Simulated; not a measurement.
# RaGaGeH (BaGaGeH-type): from the first guess to the electronic structure, part 3 of 4

Aim: bring RaGaGeH (BaGaGeH-type) to zero pressure, then compute its bands, density of states and charges. This structure was made by substitution into a known type, so it needn't be the compound's stable form.

DFT PBE, scalar-relativistic, plane waves, PAW. Earlier steps stand in the parts before.

### Step 7. Next volume: 24.418 Å³/atom, shape and atoms relaxed (PBE, 4×4×4 mesh)

Input file input.yaml:

```yaml
crystal:
  lattice:
    - [4.5080470864, 0.0, 0.0]
    - [-2.2540235432, 3.9040832983, 0.0]
    - [0.0, 0.0, 5.5496572175]
  atoms:
    - { symbol: Ra, position: [0.3333333333, 0.6666666667, 0.0091929777] }
    - { symbol: Ga, position: [0.0, 0.0, 0.5550227743] }
    - { symbol: Ge, position: [0.6666666667, 0.3333333333, 0.4486875996] }
    - { symbol: H, position: [0.0, 0.0, 0.8669966483] }
basis:
  ecutwfc: 600
  ecutrho_ratio: 5
kpoints:
  mp_grid: { grid: [4, 4, 4] }
hamiltonian:
  xc: pbe
scf:
  occupations: { method: gaussian, width: 0.05 }
output:
  forces: true
  stress: true
  eigenvalues: true
relax:
  f_tol: 0.04
  max_steps: 40
  cell: { stress_tol: 0.4, fix: [volume] }
```

Command:

```console
$ dft run input.yaml --threads 2 --pin off --max-ram 3072MiB --backend cpu --events-out ev --progress --plain --runs-dir out
```

The program printed:

```text
Warning: RAYON_NUM_THREADS=2 ignored (pool sized by the plan → 2); use --threads N
Engine: dft, aarch64-unknown-linux-gnu
Pseudopotentials: kind: paw
Pseudopotential: Ra, paw, valence charge 20, recommended cutoff 540 eV (normal), Ra.paw
Pseudopotential: Ga, paw, valence charge 13, recommended cutoff 420 eV (normal), Ga.paw
Pseudopotential: Ge, paw, valence charge 14, recommended cutoff 420 eV (normal), Ge.paw
Pseudopotential: H, paw, valence charge 1, recommended cutoff 420 eV (normal), H.paw
Functional definition: PBE
  parameter kappa = 0.804
  parameter beta = 0.06672455060314922
  exchange = pbe_x(kappa = kappa, mu = beta*pi^2/3)
  correlation = pbe_c(beta = beta)
Crystal: 4 atoms, lattice volume = 97.673 Å³
Basis set: ecut = 600 eV, 3185 PW (Γ), exchange–correlation on 90×90×100 points (8 copies of the dense FFT grid, shifted against one another)
Bands: 29, of which v1, the nominal top of the filled ones, is band 24 counted from 1 (23 counted from 0)
Symmetry: 6 space group operations
Space group: P3m1 (ITA 156), of the structure as read, at distance tolerance 4.6e-5 Å
k-points: 13 of 64 (time reversal used)
Non-local potential: Ra, projectors of the file, l = 0: 3, l = 1: 3, l = 2: 3, l = 3: 3
Non-local potential: Ga, projectors of the file, l = 0: 2, l = 1: 2, l = 2: 3, l = 3: 1
Non-local potential: Ge, projectors of the file, l = 0: 2, l = 1: 2, l = 2: 3, l = 3: 1
Non-local potential: H, projectors of the file, l = 0: 2, l = 1: 1
PAW form: soft (Blöchl's): semilocal exchange-correlation on the pseudo side does not see the compensation charge
PAW one-centre angular grid: Ra, 590 points (default); XC on 64 Gauss nodes
PAW one-centre angular grid: Ga, 590 points (default); XC on 64 Gauss nodes
PAW one-centre angular grid: Ge, 590 points (default); XC on 64 Gauss nodes
PAW one-centre angular grid: H, 110 points (default); XC on 64 Gauss nodes
Initial density: superposition of atomic densities (chi_scale 0.1, normalization cell, long waves kept (reshape's long-wave potential 0.01 eV rms))
Initial wavefunctions: pseudopotential atomic-orbital guess
Functional: x = pbe(κ = 0.804, μ = 0.2195149727645171), c = pbe(β = 0.06672455060314922)
SCF iter   1: F=—  HF=-23455.709737 eV  |F-HF|=—  |Δ(HF+E_count)|=         —  Δρ=5.65e-2  dr2=6.19e0  ethr=3.10e-3  ⟨swp⟩=8.8  Hψ=1907  notcnv=0
preconditioner: auto → Resta (q_TF=auto, 2.424 Å⁻¹)  ε∞=3.4  [insulator: Δε(μ)=0.123 eV  Ē_g=14.431 eV  σ=0.050 eV  W_gap=0.66  n_scr=22 (ndim 8)  ℏωp=22.5 eV  f_vac=0.000  D(μ)=0.98/eV (n_scr^D=2)  ε∞_Penn≈3.4]
SCF iter   2: F=—  HF=-23453.874660 eV  |F-HF|=—  |Δ(HF+E_count)|=    1.84e0  Δρ=2.10e-2  dr2=6.95e-1  ethr=3.10e-3  ⟨swp⟩=3.5  Hψ=831  notcnv=0  defer=13
SCF iter   3: F=—  HF=-23453.641966 eV  |F-HF|=—  |Δ(HF+E_count)|=   2.33e-1  Δρ=1.02e-2  dr2=1.23e-1  ethr=1.45e-3  ⟨swp⟩=3.5  Hψ=729  notcnv=0  defer=11
SCF iter   4: F=—  HF=-23453.616783 eV  |F-HF|=—  |Δ(HF+E_count)|=   2.52e-2  Δρ=4.25e-3  dr2=1.65e-2  ethr=2.55e-4  ⟨swp⟩=3.5  Hψ=749  notcnv=0  defer=11
SCF iter   5: F=—  HF=-23453.623066 eV  |F-HF|=—  |Δ(HF+E_count)|=   6.28e-3  Δρ=1.37e-3  dr2=2.40e-3  ethr=3.43e-5  ⟨swp⟩=2.0  Hψ=654  notcnv=0  defer=11
SCF iter   6: F=—  HF=-23453.622391 eV  |F-HF|=—  |Δ(HF+E_count)|=   6.75e-4  Δρ=5.19e-4  dr2=3.32e-4  ethr=5.00e-6  ⟨swp⟩=2.0  Hψ=604  notcnv=0  defer=11
SCF iter   7: F=—  HF=-23453.622509 eV  |F-HF|=—  |Δ(HF+E_count)|=   1.18e-4  Δρ=1.55e-4  dr2=1.90e-5  ethr=6.91e-7  ⟨swp⟩=2.0  Hψ=601  notcnv=0  defer=11
SCF iter   8: F=—  HF=-23453.622570 eV  |F-HF|=—  |Δ(HF+E_count)|=   6.07e-5  Δρ=3.99e-5  dr2=2.13e-6  ethr=3.96e-8  ⟨swp⟩=2.0  Hψ=605  notcnv=0  defer=11
SCF iter   9: F=-23453.622572 eV  HF=-23453.622572 eV  |F-HF|=3.18e-8  |Δ(HF+E_count)|=   2.36e-6  Δρ=9.18e-6  dr2=7.50e-8  ethr=2.08e-10  ⟨swp⟩=11.5  Hψ=2627  notcnv=0
SCF 1 converged in 9 iterations: F = -23453.622572 eV  dr2 = 7.50e-8
relax step   1: F+E_penalty+E_count = -23453.62257194 eV  Δ(F+E_penalty+E_count) = +0.000e0 eV  max|allowed force component| = 9.195e-2 eV/Å  Δτ_max = 0.0000 Å  P = -1.729 GPa  Ω = 97.673 Å³  fix = [volume]  reactions: volume -1.729 GPa  (9 SCF iters, dr2 threshold 1.00e-7 eV, accepted)
[... 11 lines left out ...]
relax step   2: F+E_penalty+E_count = -23453.62428100 eV  Δ(F+E_penalty+E_count) = -1.709e-3 eV  max|allowed force component| = 2.705e-2 eV/Å  Δτ_max = 0.0128 Å  P = -1.835 GPa  Ω = 97.673 Å³  fix = [volume]  reactions: volume -1.835 GPa  (5 SCF iters, dr2 threshold 4.00e-7 eV, accepted)
[... 8 lines left out ...]
relax step   3: F+E_penalty+E_count = -23453.62427997 eV  Δ(F+E_penalty+E_count) = +1.032e-6 eV  max|allowed force component| = 2.698e-2 eV/Å  Δτ_max = 0.0000 Å  P = -1.835 GPa  Ω = 97.673 Å³  fix = [volume]  reactions: volume -1.835 GPa  stress off target by 3.85e-2 GPa on what of the cell is left free  SCF on the basis re-selected at this cell (its energy is not comparable with the rows above)  (4 SCF iters)
basis re-selected at this cell: Δ(F+E_penalty+E_count) = +1.032e-6 eV, ΔP = +0.000 GPa vs the last step (what re-selecting the basis moved, of the pressure what is left beyond the Pulay correction that the steps carried, after the strain that the cell walked since its last selection, with what the two solves' SCF thresholds leave and, on support functions, any second-order correction that the steps lacked; it is no measure of the basis error at this ecutwfc). This SCF's stress stands 3.85e-2 GPa from its target on what of the cell is left free (relax.cell.stress_tol is 4.00e-1 GPa) and its largest allowed force component is 2.70e-2 eV/Å (relax.f_tol is 4.00e-2 eV/Å): within both
SCF converged after 4 iterations
Free energy (F): -23453.624280 eV
Harris-Foulkes:  -23453.624280 eV  (|F-HF|=6.26e-10)
Internal energy: -23453.623379 eV  (E = F + TS)
E sigma→0 (E₀):  -23453.623829 eV
Entropy (-TS):   -0.000901 eV (-0.225 meV/atom)
Fermi energy:    8.692196 eV
--- Per-component energies (eV) ---
  E_band       = -764.060357
  E_kinetic    = 563.395025
  E_local      = -7465.814606  (includes V_loc(G=0)·N_el)
  E_nonlocal   = 1328.017495
  E_hartree    = 3141.548536
  E_xc         = -751.388787
  E_vxc        = -328.123386  (∫ρ·V_xc dr)
  E_paw        = -15436.201967  (= ΣΔE_a)
  E_vpaw       = -1144.631410  (= ΣTr[D̂ρ^β])
  E_aug_tail   = 0.000255  (compensation charges beyond the density's cutoff)
  E_ewald      = -4833.179329
  E_smearing   = -0.000901  (= −TS)
  E_closure    = -0.000000  (closes the sum)
  Σ components = -23453.624280   (vs F -23453.624280, Δ=0.00e0)
--- Forces (eV/Å), atoms counted from 1 ---
  atom   1  Ra     0.00000000    -0.00000000    -0.02698139
  atom   2  Ga     0.00000000     0.00000000     0.01378949
  atom   3  Ge     0.00000000     0.00000000    -0.01349961
  atom   4  H      0.00000000     0.00000000     0.02668500
  max |Σ_I F_I| component: 6.52e-6 eV/Å
--- Stress (GPa, compression-positive) ---
       -1.854567       0.000000      -0.000000
        0.000000      -1.854567      -0.000000
       -0.000000      -0.000000      -1.796850
  P = ⅓ Tr σ = -1.8353 GPa (-18.353 kbar)
--- Band table (eV; the first three rows and the last of 13) ---
  k-point 0: bands = ["-54.9084", "-54.9025", "-54.9025", "-54.8922", "-54.8922", "-20.8974", "-14.9134", "-14.9134", "-14.8639", "-14.8639", "-14.8501", "-5.8536", "-5.7843", "-5.7843", "-5.7638", "-5.7638", "-2.8603", "-2.4461", "-2.4461", "-0.6045", "4.1624", "7.4830", "8.3824", "8.3824", "8.9560", "12.0013", "12.0013", "12.3470", "12.8263"]
[... 3 lines left out ...]
--- Relaxed structure (2 steps of the walk, 2 accepted, 1 SCFs on fresh bases) ---
  F+E_penalty+E_count = -23453.62427997 eV   max|allowed force component| = 2.698e-2 eV/Å   (the final SCF, on the basis selected at the relaxed cell)
  cell:  # Å, volume = 97.6728 Å³
    - [4.525653329427919, 8.043771989296958e-33, -2.6194206682400414e-18]
    - [-2.2628266647139594, 3.9193307520062026, 1.3097103341200276e-18]
    - [-3.2246528349233237e-18, 9.902331635105771e-33, 5.506561316155596]
  atoms:
    - { symbol: Ra, position: [0.3333333333333333, 0.6666666666666667, 0.009760996313374294] }
    - { symbol: Ga, position: [-4.2099413725582554e-19, 3.0914199474470305e-33, 0.5527125754360404] }
    - { symbol: Ge, position: [0.6666666666666667, 0.3333333333333333, 0.44830342960621167] }
    - { symbol: H, position: [3.8749087820929116e-19, -8.550736024853484e-34, 0.8691229985443738] }
```

Run time: 10 s. Hardware: 2 threads of Arm Neoverse V2, shared host; peak memory 0.58 GiB.

Step by step:

| step | energy from step 1 (meV/atom) | largest force component (eV/Å) | pressure (GPa) | volume (Å³/atom) |
| --- | --- | --- | --- | --- |
| 1 | 0.0 | 0.092 | -1.73 | 24.418 |
| 2 | -0.4 | 0.027 | -1.84 | 24.418 |
| 3 | -0.4 | 0.027 | -1.84 | 24.418 |

Step 1 is the start. Step 3 repeats the geometry before it on a plane-wave basis chosen anew for the final cell, which leaves the energy as it was. The run keeps the 6 symmetry operations that it found, so it can't reach a distortion that breaks them.

Read off: volume 24.418 Å³/atom, pressure -1.84 GPa, a metal on this mesh.

### Step 8. Volume 23.197 Å³/atom, shape and atoms relaxed (PBE, 4×4×4 mesh)

Input file input.yaml:

```yaml
crystal:
  lattice:
    - [4.4489325194, 0.0, 0.0]
    - [-2.2244662597, 3.8528885816, 0.0]
    - [0.0, 0.0, 5.4132117346]
  atoms:
    - { symbol: Ra, position: [0.3333333333, 0.6666666667, 0.0097609963] }
    - { symbol: Ga, position: [0.0, 0.0, 0.5527125754] }
    - { symbol: Ge, position: [0.6666666667, 0.3333333333, 0.4483034296] }
    - { symbol: H, position: [0.0, 0.0, 0.8691229985] }
basis:
  ecutwfc: 600
  ecutrho_ratio: 5
kpoints:
  mp_grid: { grid: [4, 4, 4] }
hamiltonian:
  xc: pbe
scf:
  occupations: { method: gaussian, width: 0.05 }
output:
  forces: true
  stress: true
  eigenvalues: true
relax:
  f_tol: 0.04
  max_steps: 40
  cell: { stress_tol: 0.4, fix: [volume] }
```

Command:

```console
$ dft run input.yaml --threads 2 --pin off --max-ram 3072MiB --backend cpu --events-out ev --progress --plain --runs-dir out
```

The program printed (excerpt; [...] marks lines left out):

```text
Warning: RAYON_NUM_THREADS=2 ignored (pool sized by the plan → 2); use --threads N
[...]
[... 5 set-up lines as earlier in the session ...]
[...]
    - [-2.2319846876300624, 3.8659108806910183, -4.80300349176409e-19]
    - [-2.456358752637111e-33, -6.7480993318536825e-19, 5.376804410221011]
  atoms:
    - { symbol: Ra, position: [0.33333333333333326, 0.6666666666666666, 0.006396417992621438] }
    - { symbol: Ga, position: [-4.461515957096768e-20, -8.923031914193511e-20, 0.5509964267350639] }
    - { symbol: Ge, position: [0.6666666666666667, 0.33333333333333326, 0.4492842077135568] }
    - { symbol: H, position: [1.0658742817779518e-19, 2.1317485635559051e-19, 0.8732229473587579] }
```

Wall time 16 s (2 threads of Arm Neoverse V2, shared host); peak memory 0.56 GiB.

Relaxation path:

| step | energy from step 1 (meV/atom) | largest force component (eV/Å) | pressure (GPa) | volume (Å³/atom) |
| --- | --- | --- | --- | --- |
| 1 | 0.0 | 0.113 | 0.10 | 23.197 |
| 2 | -0.1 | 0.107 | -0.02 | 23.197 |
| 3 | 1.9 | 0.295 | -0.23 | 23.197 |
| 4 | -0.6 | 0.013 | -0.05 | 23.197 |
| 5 | -0.6 | 0.013 | -0.05 | 23.197 |

Step 1 is the start. Step 3 was tried and not accepted. Step 5 repeats the geometry before it on a plane-wave basis chosen anew for the final cell, which leaves the energy as it was.

Result: volume 23.197 Å³/atom, pressure -0.05 GPa, metallic.

### Step 9. The same volume on a finer mesh, shape and atoms relaxed

Input file input.yaml:

```yaml
crystal:
  lattice:
    - [4.4639693753, 0.0, 0.0]
    - [-2.2319846876, 3.8659108807, 0.0]
    - [0.0, 0.0, 5.3768044102]
  atoms:
    - { symbol: Ra, position: [0.3333333333, 0.6666666667, 0.006396418] }
    - { symbol: Ga, position: [0.0, 0.0, 0.5509964267] }
    - { symbol: Ge, position: [0.6666666667, 0.3333333333, 0.4492842077] }
    - { symbol: H, position: [0.0, 0.0, 0.8732229474] }
basis:
  ecutwfc: 600
  ecutrho_ratio: 5
kpoints:
  mp_grid: { grid: [10, 10, 6] }
hamiltonian:
  xc: pbe
scf:
  occupations: { method: gaussian, width: 0.05 }
output:
  forces: true
  stress: true
  eigenvalues: true
relax:
  f_tol: 0.01
  max_steps: 40
  cell: { stress_tol: 0.1, fix: [volume] }
```

Command:

```console
$ dft run input.yaml --threads 2 --pin off --max-ram 3072MiB --backend cpu --events-out ev --progress --plain --runs-dir out
```

The program printed (excerpt; [...] marks lines left out):

```text
Warning: RAYON_NUM_THREADS=2 ignored (pool sized by the plan → 2); use --threads N
[...]
[... 5 set-up lines as earlier in the session ...]
[...]
    - [-2.2154424160326376, 3.8372588258689815, 1.1365300050158624e-33]
    - [-2.287348277761191e-34, 1.4486539092487542e-33, 5.4573992601551975]
  atoms:
    - { symbol: Ra, position: [0.3333333333333333, 0.6666666666666667, 0.0061822324609248774] }
    - { symbol: Ga, position: [1.2671456420978835e-33, 1.3118811262670103e-33, 0.5510462333247129] }
    - { symbol: Ge, position: [0.6666666666666667, 0.3333333333333333, 0.4519511665408701] }
    - { symbol: H, position: [-1.7575301001922533e-34, 3.8194007473189776e-34, 0.8707203674734921] }
```

Wall time 1.9 min (2 threads of Arm Neoverse V2, shared host); peak memory 0.73 GiB.

How the relaxation went:

| step | energy from step 1 (meV/atom) | largest force component (eV/Å) | pressure (GPa) | volume (Å³/atom) |
| --- | --- | --- | --- | --- |
| 1 | 0.0 | 0.031 | -0.17 | 23.197 |
| 2 | -1.0 | 0.104 | -0.01 | 23.197 |
| 3 | 0.3 | 0.165 | 0.03 | 23.197 |
| 4 | -1.2 | 0.031 | -0.04 | 23.197 |
| 5 | -1.2 | 0.018 | -0.03 | 23.197 |
| 6 | -1.2 | 0.003 | -0.04 | 23.197 |
| 7 | -1.2 | 0.003 | -0.04 | 23.197 |

Step 1 is the start. Step 3 was tried and not accepted. Step 7 repeats the geometry before it on a plane-wave basis chosen anew for the final cell, which leaves the energy as it was.

In short: volume 23.197 Å³/atom, pressure -0.04 GPa, no gap.

### Step 10. Next volume: 23.105 Å³/atom, shape and atoms relaxed

Input file input.yaml:

```yaml
crystal:
  lattice:
    - [4.424969091, 0.0, 0.0]
    - [-2.2124845455, 3.8321356438, 0.0]
    - [0.0, 0.0, 5.4501130041]
  atoms:
    - { symbol: Ra, position: [0.3333333333, 0.6666666667, 0.0061822325] }
    - { symbol: Ga, position: [0.0, 0.0, 0.5510462333] }
    - { symbol: Ge, position: [0.6666666667, 0.3333333333, 0.4519511665] }
    - { symbol: H, position: [0.0, 0.0, 0.8707203675] }
basis:
  ecutwfc: 600
  ecutrho_ratio: 5
kpoints:
  mp_grid: { grid: [10, 10, 6] }
hamiltonian:
  xc: pbe
scf:
  occupations: { method: gaussian, width: 0.05 }
output:
  forces: true
  stress: true
  eigenvalues: true
relax:
  f_tol: 0.01
  max_steps: 40
  cell: { stress_tol: 0.1, fix: [volume] }
```

Command:

```console
$ dft run input.yaml --threads 2 --pin off --max-ram 3072MiB --backend cpu --events-out ev --progress --plain --runs-dir out
```

The program printed (excerpt; [...] marks lines left out):

```text
Warning: RAYON_NUM_THREADS=2 ignored (pool sized by the plan → 2); use --threads N
[...]
[... 5 set-up lines as earlier in the session ...]
[...]
  cell:  # Å, volume = 92.4180 Å³
    - [4.42496909101909, 0.0, 0.0]
    - [-2.212484545509545, 3.832135643783468, 0.0]
    - [0.0, 0.0, 5.4501130041]
  atoms:
    - { symbol: Ra, position: [0.3333333333333333, 0.6666666666666667, 0.0061822325] }
    - { symbol: Ga, position: [0.0, 0.0, 0.5510462333] }
    - { symbol: Ge, position: [0.6666666666666666, 0.3333333333333333, 0.4519511665] }
    - { symbol: H, position: [0.0, 0.0, 0.8707203675] }
```

Run time: 35 s. Hardware: 2 threads of Arm Neoverse V2, shared host; peak memory 0.72 GiB.

How the relaxation went:

| step | energy from step 1 (meV/atom) | largest force component (eV/Å) | pressure (GPa) | volume (Å³/atom) |
| --- | --- | --- | --- | --- |
| 1 | 0.0 | 0.009 | 0.13 | 23.105 |
| 2 | 0.0 | 0.009 | 0.13 | 23.105 |

Step 1 is the start. Step 2 repeats the geometry before it on a plane-wave basis chosen anew for the final cell, which leaves the energy as it was. The run keeps the 6 symmetry operations that it found, so it can't reach a distortion that breaks them.

Result: volume 23.105 Å³/atom, pressure 0.13 GPa, a metal on this mesh.

### Step 11. Volume 23.173 Å³/atom, shape and atoms relaxed

input.yaml, as its differences from that of step 10:

```diff
@@ -2,5 +2,5 @@
   lattice:
-    - [4.424969091, 0.0, 0.0]
-    - [-2.2124845455, 3.8321356438, 0.0]
-    - [0.0, 0.0, 5.4501130041]
+    - [4.4293185337, 0.0, 0.0]
+    - [-2.2146592669, 3.8359023716, 0.0]
+    - [0.0, 0.0, 5.4554700933]
   atoms:
```

Command:

```console
$ dft run input.yaml --threads 2 --pin off --max-ram 3072MiB --backend cpu --events-out ev --progress --plain --runs-dir out
```

The program printed (excerpt; [...] marks lines left out):

```text
Warning: RAYON_NUM_THREADS=2 ignored (pool sized by the plan → 2); use --threads N
[...]
[... 5 set-up lines as earlier in the session ...]
[...]
  cell:  # Å, volume = 92.6908 Å³
    - [4.429318533678384, 2.8867459483966125e-11, 0.0]
    - [-2.214659266864192, 3.8359023716042864, 0.0]
    - [0.0, 0.0, 5.4554700933]
  atoms:
    - { symbol: Ra, position: [0.3333333333333333, 0.6666666666666669, 0.006182232500000002] }
    - { symbol: Ga, position: [0.0, 0.0, 0.5510462333000001] }
    - { symbol: Ge, position: [0.6666666666666669, 0.33333333333333337, 0.45195116650000006] }
    - { symbol: H, position: [0.0, 0.0, 0.8707203675000001] }
```

Wall time 35 s (2 threads of Arm Neoverse V2, shared host); peak memory 0.72 GiB.

The steps of the relaxation:

| step | energy from step 1 (meV/atom) | largest force component (eV/Å) | pressure (GPa) | volume (Å³/atom) |
| --- | --- | --- | --- | --- |
| 1 | 0.0 | 0.005 | 0.00 | 23.173 |
| 2 | 0.0 | 0.005 | 0.00 | 23.173 |

Step 1 is the start. Step 2 repeats the geometry before it on a plane-wave basis chosen anew for the final cell, which leaves the energy as it was. The run keeps the 6 symmetry operations that it found, so it can't reach a distortion that breaks them.

This gives: volume 23.173 Å³/atom, pressure 0.00 GPa, metallic.

### Step 12. The volume search in one table

| step | level | mesh | relaxed | volume (Å³/atom) | pressure (GPa) |
| --- | --- | --- | --- | --- | --- |
| 2 | PBE | 4×4×4 | nothing | 29.528 | -5.78 |
| 3 | PBE | 4×4×4 | shape, atoms | 29.528 | -5.32 |
| 4 | PBE | 4×4×4 | shape, atoms | 28.480 | -4.96 |
| 5 | PBE | 4×4×4 | shape, atoms | 27.056 | -4.29 |
| 6 | PBE | 4×4×4 | shape, atoms | 25.703 | -3.25 |
| 7 | PBE | 4×4×4 | shape, atoms | 24.418 | -1.84 |
| 8 | PBE | 4×4×4 | shape, atoms | 23.197 | -0.05 |
| 9 | PBE | 10×10×6 | shape, atoms | 23.197 | -0.04 |
| 10 | PBE | 10×10×6 | shape, atoms | 23.105 | 0.13 |
| 11 | PBE | 10×10×6 | shape, atoms | 23.173 | 0.00 |

How the cell compares, before and after:

| cell as typed | before | after | change |
| --- | --- | --- | --- |
| a (Å) | 4.838 | 4.429 | -8.5 % |
| b (Å) | 4.838 | 4.429 | -8.5 % |
| c (Å) | 5.826 | 5.455 | -6.4 % |
| volume (Å³/atom) | 29.528 | 23.173 | -21.5 % |
| shortest distance (Å) | 1.936 | 1.744 | -9.9 % |
| space group | P3m1 | P3m1 | same |

(Continued in part 4 of 4.)
